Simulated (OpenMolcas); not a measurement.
# C2H8BN (SMILES BN(C)C): a chain of runs, part 2 of 4

OpenMolcas 26.06. Earlier steps stand in the parts before.

## (4) The energy along one coordinate at CASPT2(2,2)/ANO-R1 (sfX2C, RICD fitting, ipea shift 0.25 Eh, pt2 variant SS) (run 3)

Contents of step3.inp:

```
* C2H8BN CASPT2
>>> COPY $CurrDir/step2.RasOrb $Project.RasOrb
>>> ForEach K in (1, 2, 3, 4, 5, 6, 7, 8, 9)

&GATEWAY
 Coord=$CurrDir/point$K.xyz
 Basis=ANO-R1
 Group=NoSym
 RICD

&SEWARD

&RASSCF
 FileOrb=$Project.RasOrb
 Spin=1
 Nactel=2 0 0
 Inactive=15
 Ras2=2
 OrbListing=Nothing
 OrbAppear=Compact

&CASPT2
 Imaginary=0.2
 Frozen=4
>>> EndDo
```

Command:

```
$ export MOLCAS_MEM=1860
$ pymolcas step3.inp > step3.log
```

Log:

```text
--- Start Module: gateway ---

                                              &GATEWAY

                       available to each process: 1.9 GB of memory, 1 thread

++    Symmetry information:
      ---------------------

                    Character Table for C1

                             E
                    a        1  x, y, xy, Rz, z, xz, Ry, yz, Rx, I
--

++    Basis set information:
      ----------------------

      Basis set label: B.ANO-R...3S2P1D.

      Electronic valence basis set:
      ------------------
      Associated Effective Charge   5.000000 au
      Associated Actual Charge      5.000000 au
      Nuclear Model: Finite nucleus - Gaussian distribution
        Gaussian exponent, Xi/bohr**(-2):  7.11787E+08

      Shell  nPrim  nBasis  Cartesian Spherical Contaminant
         s      12       3        X
         p       7       2        X
         d       3       1                 X

      Basis set label: N.ANO-R...3S2P1D.

      Electronic valence basis set:
      ------------------
      Associated Effective Charge   7.000000 au
      Associated Actual Charge      7.000000 au
      Nuclear Model: Finite nucleus - Gaussian distribution
        Gaussian exponent, Xi/bohr**(-2):  6.28656E+08

      Shell  nPrim  nBasis  Cartesian Spherical Contaminant
         s      13       3        X
         p       8       2        X
         d       4       1                 X

      Basis set label: C.ANO-R...3S2P1D.

      Electronic valence basis set:
      ------------------
      Associated Effective Charge   6.000000 au
      Associated Actual Charge      6.000000 au
      Nuclear Model: Finite nucleus - Gaussian distribution
        Gaussian exponent, Xi/bohr**(-2):  6.80775E+08

      Shell  nPrim  nBasis  Cartesian Spherical Contaminant
         s      12       3        X
         p       7       2        X
         d       3       1                 X

      Basis set label: H.ANO-R...2S1P.

      Electronic valence basis set:
      ------------------
      Associated Effective Charge   1.000000 au
      Associated Actual Charge      1.000000 au
      Nuclear Model: Finite nucleus - Gaussian distribution
        Gaussian exponent, Xi/bohr**(-2):  2.12482E+09

      Shell  nPrim  nBasis  Cartesian Spherical Contaminant
         s       7       2        X
         p       4       1        X
--

++    Molecular structure info:
      -------------------------

                    ************************************************
                    **** Cartesian Coordinates / bohr, angstrom ****
                    ************************************************

     Center  Label                x              y              z                     x              y              z
        1      B1              -0.323606       2.807050       0.229246             -0.171245       1.485427       0.121312
        2      N2              -0.123484       0.198094       0.201279             -0.065345       0.104827       0.106512
        3      C3              -1.092262      -1.253455       1.933001             -0.578000      -0.663300       1.022900
[... 8 lines of this table left out ...]
       12      H12              2.734727      -2.306171      -0.956368              1.447155      -1.220373      -0.506088

                    ***************************************
                    *    InterNuclear Distances / bohr    *
                    ***************************************

               1 B1            2 N2            3 C3            4 C4            5 H5            6 H6
    1 B1       0.000000
    2 N2       2.616769        0.000000
    3 C3       4.470047        2.458534        0.000000
    4 C4       4.709749        2.731043        4.333330        0.000000
[... 7 lines of this table left out ...]
   12 H12      6.074875        3.972513        4.909430        2.071612        6.663588        7.941515

               7 H7            8 H8            9 H9           10 H10          11 H11          12 H12
    7 H7       0.000000
    8 H8       3.357339        0.000000
    9 H9       3.342301        3.357264        0.000000
   10 H10      4.488869        6.801225        5.596397        0.000000
   11 H11      6.691987        7.630288        6.690938        3.357269        0.000000
   12 H12      5.595291        6.800280        4.487162        3.342363        3.357265        0.000000

                    *******************************************
                    *    InterNuclear Distances / angstrom    *
                    *******************************************

               1 B1            2 N2            3 C3            4 C4            5 H5            6 H6
    1 B1       0.000000
    2 N2       1.384735        0.000000
    3 C3       2.365447        1.301000        0.000000
    4 C4       2.492292        1.445206        2.293100        0.000000
[... 7 lines of this table left out ...]
   12 H12      3.214686        2.102163        2.597958        1.096250        3.526219        4.202469

               7 H7            8 H8            9 H9           10 H10          11 H11          12 H12
    7 H7       0.000000
    8 H8       1.776628        0.000000
    9 H9       1.768670        1.776588        0.000000
   10 H10      2.375407        3.599053        2.961486        0.000000
   11 H11      3.541247        4.037774        3.540692        1.776590        0.000000
   12 H12      2.960900        3.598553        2.374504        1.768703        1.776588        0.000000

[... 170 lines left out ...]
      Convergence after 10 iterations
[... 12 lines left out ...]
      conf/sym  11     Coeff  Weight
[... 14 lines left out ...]
      RASSCF energy for state  1                   -159.65207771
[... 42 lines left out ...]
      Dipole Moment (debye):
[... 112 lines left out ...]
      Imaginary shift                            0.20
[... 51 lines left out ...]
      Total energy:            -160.2006225683
[... 318 lines left out ...]
                                         RASSCF iterations: Energy and convergence statistics
[... 21 lines left out ...]
      energy=    -159.675279
[... 11 lines left out ...]
++    Final optimization conditions:
[... 17 lines left out ...]
      Von Neumann Entropy (Root   1) =  0.07081
[... 100 lines left out ...]
 ###    WARNING: User changed nr of frozen orbitals.                         ###
[... 89 lines left out ...]
      Reference energy:        -159.6752785972
[... 249 lines left out ...]
      Nuclear repulsion energy =  119.01744933
[... 89 lines left out ...]
      printout of CI-coefficients larger than  0.05 for root  1
[... 9 lines left out ...]
      *                                                    Final results                                                     *
[... 19 lines left out ...]
::    RASSCF root number  1 Total energy:   -159.66879271
[... 89 lines left out ...]
      Spin density orbitals for root   1 are written to the SPDORB.1 file
[... 98 lines left out ...]
  FINAL CASPT2 RESULT:
[... 28 lines left out ...]
::    CASPT2 Root  1     Total energy:   -160.21131034
[... 310 lines left out ...]
      Note: transformation to natural orbitals
[... 8 lines left out ...]
      Natural orbitals and occupation numbers for root  1
[... 20 lines left out ...]
      Final state energy(ies):
[... 91 lines left out ...]
      Natural orbitals for root   1 are written to the RASORB.1 file
[... 72 lines left out ...]
 Compute H0 matrices for state    1
[... 34 lines left out ...]
      Reference weight:           0.84346
[... 323 lines left out ...]
      Convergence after 10 iterations
[... 12 lines left out ...]
      conf/sym  11     Coeff  Weight
[... 14 lines left out ...]
      RASSCF energy for state  1                   -159.59212800
[... 42 lines left out ...]
      Dipole Moment (debye):
[... 113 lines left out ...]
      Imaginary shift                            0.20
[... 49 lines left out ...]
      Total energy:            -160.1282375826
[... 314 lines left out ...]
                                         RASSCF iterations: Energy and convergence statistics
[... 21 lines left out ...]
      energy=    -159.550665
[... 11 lines left out ...]
++    Final optimization conditions:
[... 17 lines left out ...]
      Von Neumann Entropy (Root   1) =  0.60416
[... 99 lines left out ...]
 ###    WARNING: User changed nr of frozen orbitals.                         ###
[... 87 lines left out ...]
      Reference energy:        -159.5506646200
[... 248 lines left out ...]
      Nuclear repulsion energy =  103.16472640
[... 89 lines left out ...]
      printout of CI-coefficients larger than  0.05 for root  1
[... 9 lines left out ...]
      *                                                    Final results                                                     *
[... 19 lines left out ...]
::    RASSCF root number  1 Total energy:   -159.52722985
[... 88 lines left out ...]
      Spin density orbitals for root   1 are written to the SPDORB.1 file
[... 96 lines left out ...]
  FINAL CASPT2 RESULT:
[... 27 lines left out ...]
::    CASPT2 Root  1     Total energy:   -160.05257265
[... 310 lines left out ...]
      Note: transformation to natural orbitals
[... 8 lines left out ...]
      Natural orbitals and occupation numbers for root  1
[... 20 lines left out ...]
      Final state energy(ies):
[... 90 lines left out ...]
      Natural orbitals for root   1 are written to the RASORB.1 file
[... 72 lines left out ...]
 Compute H0 matrices for state    1
[... 32 lines left out ...]
      Reference weight:           0.84456
[... 324 lines left out ...]
      Convergence after  6 iterations
[... 12 lines left out ...]
      conf/sym  11     Coeff  Weight
[... 14 lines left out ...]
      RASSCF energy for state  1                   -159.51707762
[... 42 lines left out ...]
      Dipole Moment (debye):
[... 26 lines left out ...]
      Total       -0.2878  -0.0677  -0.7280  -0.6041   0.0982   0.1073   0.2404   0.2479   0.2403   0.2460

                   H11      H12
      Nuclear      1.0000   1.0000
      Electronic  -0.7386  -0.7539

      Total        0.2614   0.2461
--

      Natural Bond Order analysis for root number:  1

++    Natural Bond Order analysis
      ---------------------------
      Based on LoProp computed density
      -------------------------------------------------------------------------------------
      Atom A       Atom B       Bond Order | Atom A       Atom B       Bond Order
        B1           H5             0.805  |   C4           H10            0.781
        B1           H6             0.814  |   C4           H11            0.779
        C4           H12            0.782  |
      -------------------------------------------------------------------------------------
      NBO located      7.922 electrons involved in    5 bonds.
      NBO located      0.980 non-bonded electrons on atom B1
      NBO located      0.998 non-bonded electrons on atom N2
      NBO located      0.997 non-bonded electrons on atom C3
      NBO located      0.974 non-bonded electrons on atom C4
      The remaining    7.888 electrons are to be considered as diffuse
--

--

      Average orbitals are written to the RASORB file
      Natural orbitals for root   1 are written to the RASORB.1 file
      Spin density orbitals for root   1 are written to the SPDORB.1 file

--- Stop Module: rasscf /rc=_RC_ALL_IS_WELL_ ---
--- Module rasscf spent 1 second ---

--- Start Module: caspt2 ---

                                              &CASPT2

                       available to each process: 1.9 GB of memory, 1 thread

 ###############################################################################
 ###    WARNING: User changed nr of frozen orbitals.                         ###
 ###############################################################################

++    Wave function specifications:
      -----------------------------

      Number of closed shell electrons          22
      Number of electrons in active shells       2
      Max number of holes in RAS1 space          0
      Max number of electrons in RAS3 space      0
      Number of inactive orbitals               11
      Number of active orbitals                  2
      Number of secondary orbitals              79
      Spin quantum number                      0.0
      State symmetry                             1
      Number of CSFs                             3
      Number of CASSCF root(s) available         1
      CASPT2 state passed to geometry opt.       1
      A file JOBMIX will be created
      This is a CASSCF or RASSCF reference function
--

++    Orbital specifications:
      -----------------------

      Symmetry species                           1
                                                 a
      Frozen orbitals                            4
      Inactive orbitals                         11
      Active orbitals                            2
      Secondary orbitals                        79
      Deleted orbitals                           0
      Number of basis functions                 96
--

++    CASPT2 specifications:
      ----------------------

      Type of calculation                        SS-CASPT2
      Fock operator                              state-specific
      IPEA shift                                 0.25
      Real shift                                 0.00
      Imaginary shift                            0.20
      The input orbitals will be transformed to quasi-canonical
--

--------------------------------------------------------------------------------
 Estimated memory requirements:
  POLY3 :                   250070
  RHS:                      700976
  SIGMA :                   667120
  PRPCTL:                        0
 Available workspace:    232483062

++ CASPT2 computation for group   1

********************************************************************************
 Multi-State initialization phase begins for group   1
--------------------------------------------------------------------------------
********************************************************************************
 Compute H0 matrices for state    1
--------------------------------------------------------------------------------
--------------------------------------------------------------------------------
 H0 matrices have been computed.

********************************************************************************
  CASPT2 EQUATION SOLUTION
--------------------------------------------------------------------------------

  Total nr of CASPT2 parameters:
   Before reduction:      554921
   After  reduction:      541317

 Variance of |WF0>:       1.6802055551

 The contributions to the second order correlation energy in atomic units.
-----------------------------------------------------------------------------------------------------------------------------
  IT.      VJTU        VJTI        ATVX        AIVX        VJAI        BVAT        BJAT        BJAI        TOTAL       RNORM
-----------------------------------------------------------------------------------------------------------------------------
   1    -0.000000   -0.000011   -0.000000   -0.012492   -0.022421   -0.000024   -0.072307   -0.408754   -0.516010    0.002321
   2    -0.000000   -0.000011   -0.000000   -0.012601   -0.022434   -0.000024   -0.072378   -0.408786   -0.516233    0.000318
   3    -0.000000   -0.000011   -0.000000   -0.012604   -0.022433   -0.000024   -0.072378   -0.408784   -0.516234    0.000040
   4    -0.000000   -0.000011   -0.000000   -0.012603   -0.022433   -0.000024   -0.072376   -0.408783   -0.516229    0.000004
-----------------------------------------------------------------------------------------------------------------------------

  FINAL CASPT2 RESULT:

      Reference energy:        -159.5170776215
      E2 (Non-variational):      -0.5162292618
      Shift correction:          -0.0029995623
      E2 (Variational):          -0.5192288241
      Total energy:            -160.0363064456
      Residual norm:              0.0000005261
      Reference weight:           0.84539

      Contributions to the CASPT2 correlation energy
      Active & Virtual Only:         -0.0000235698
      One Inactive Excited:          -0.0849796355
      Two Inactive Excited:          -0.4312260565

++ Denominators, etc.
--------------------------------------------------------------------------------------------------------------
 Report on small energy denominators, large coefficients, and large energy contributions.
CASE  SYMM ACTIVE-MIX  NON-ACTIVE INDICES          DENOMINATOR     RHS VALUE       COEFFICIENT     CONTRIBUTION
VJTU     1  Mu1.0001  In1.015                       0.28765153      0.00000027     -0.00000097     -0.00000000
AIVX     1  Mu1.0003  In1.006 Se1.037               1.73987080     -0.04799349      0.02720761     -0.00130579
BJAIP    1  Se1.033 In1.013 Se1.033 In1.013         2.16188655      0.05850385     -0.02683184     -0.00156977
BJAIP    1  Se1.020 In1.015 Se1.020 In1.015         1.08662597      0.03858311     -0.03434379     -0.00132509
--

   (Skipping property calculation,
    use PROP keyword to activate)
--

  Total CASPT2 energies:
::    CASPT2 Root  1     Total energy:   -160.03630645

  A NEW JOBIPH FILE NAMED 'JOBMIX' IS PREPARED.
********************************************************************************
--- Stop Module: caspt2 /rc=_RC_ALL_IS_WELL_ ---

>>> END FOREACH

.##################.
.# Happy landing! #.
.##################.

    Timing: Wall=40.99 User=37.66 System=3.24
```

Run time: 41 s. Hardware: 1 thread of Intel Xeon 6975P-C (Granite Rapids), shared host; peak memory 0.083 GiB.

The scan, from its lowest point:

```
C3–N2 (Å)  energy (kJ/mol)
    1.301             52.0
    1.445              0.0
    1.590             24.0
    1.807            112.7
    2.096            242.1
    2.457            363.5
    2.891            440.7
    3.469            474.1
    4.336            483.4
```

[end of part 2 of 4]
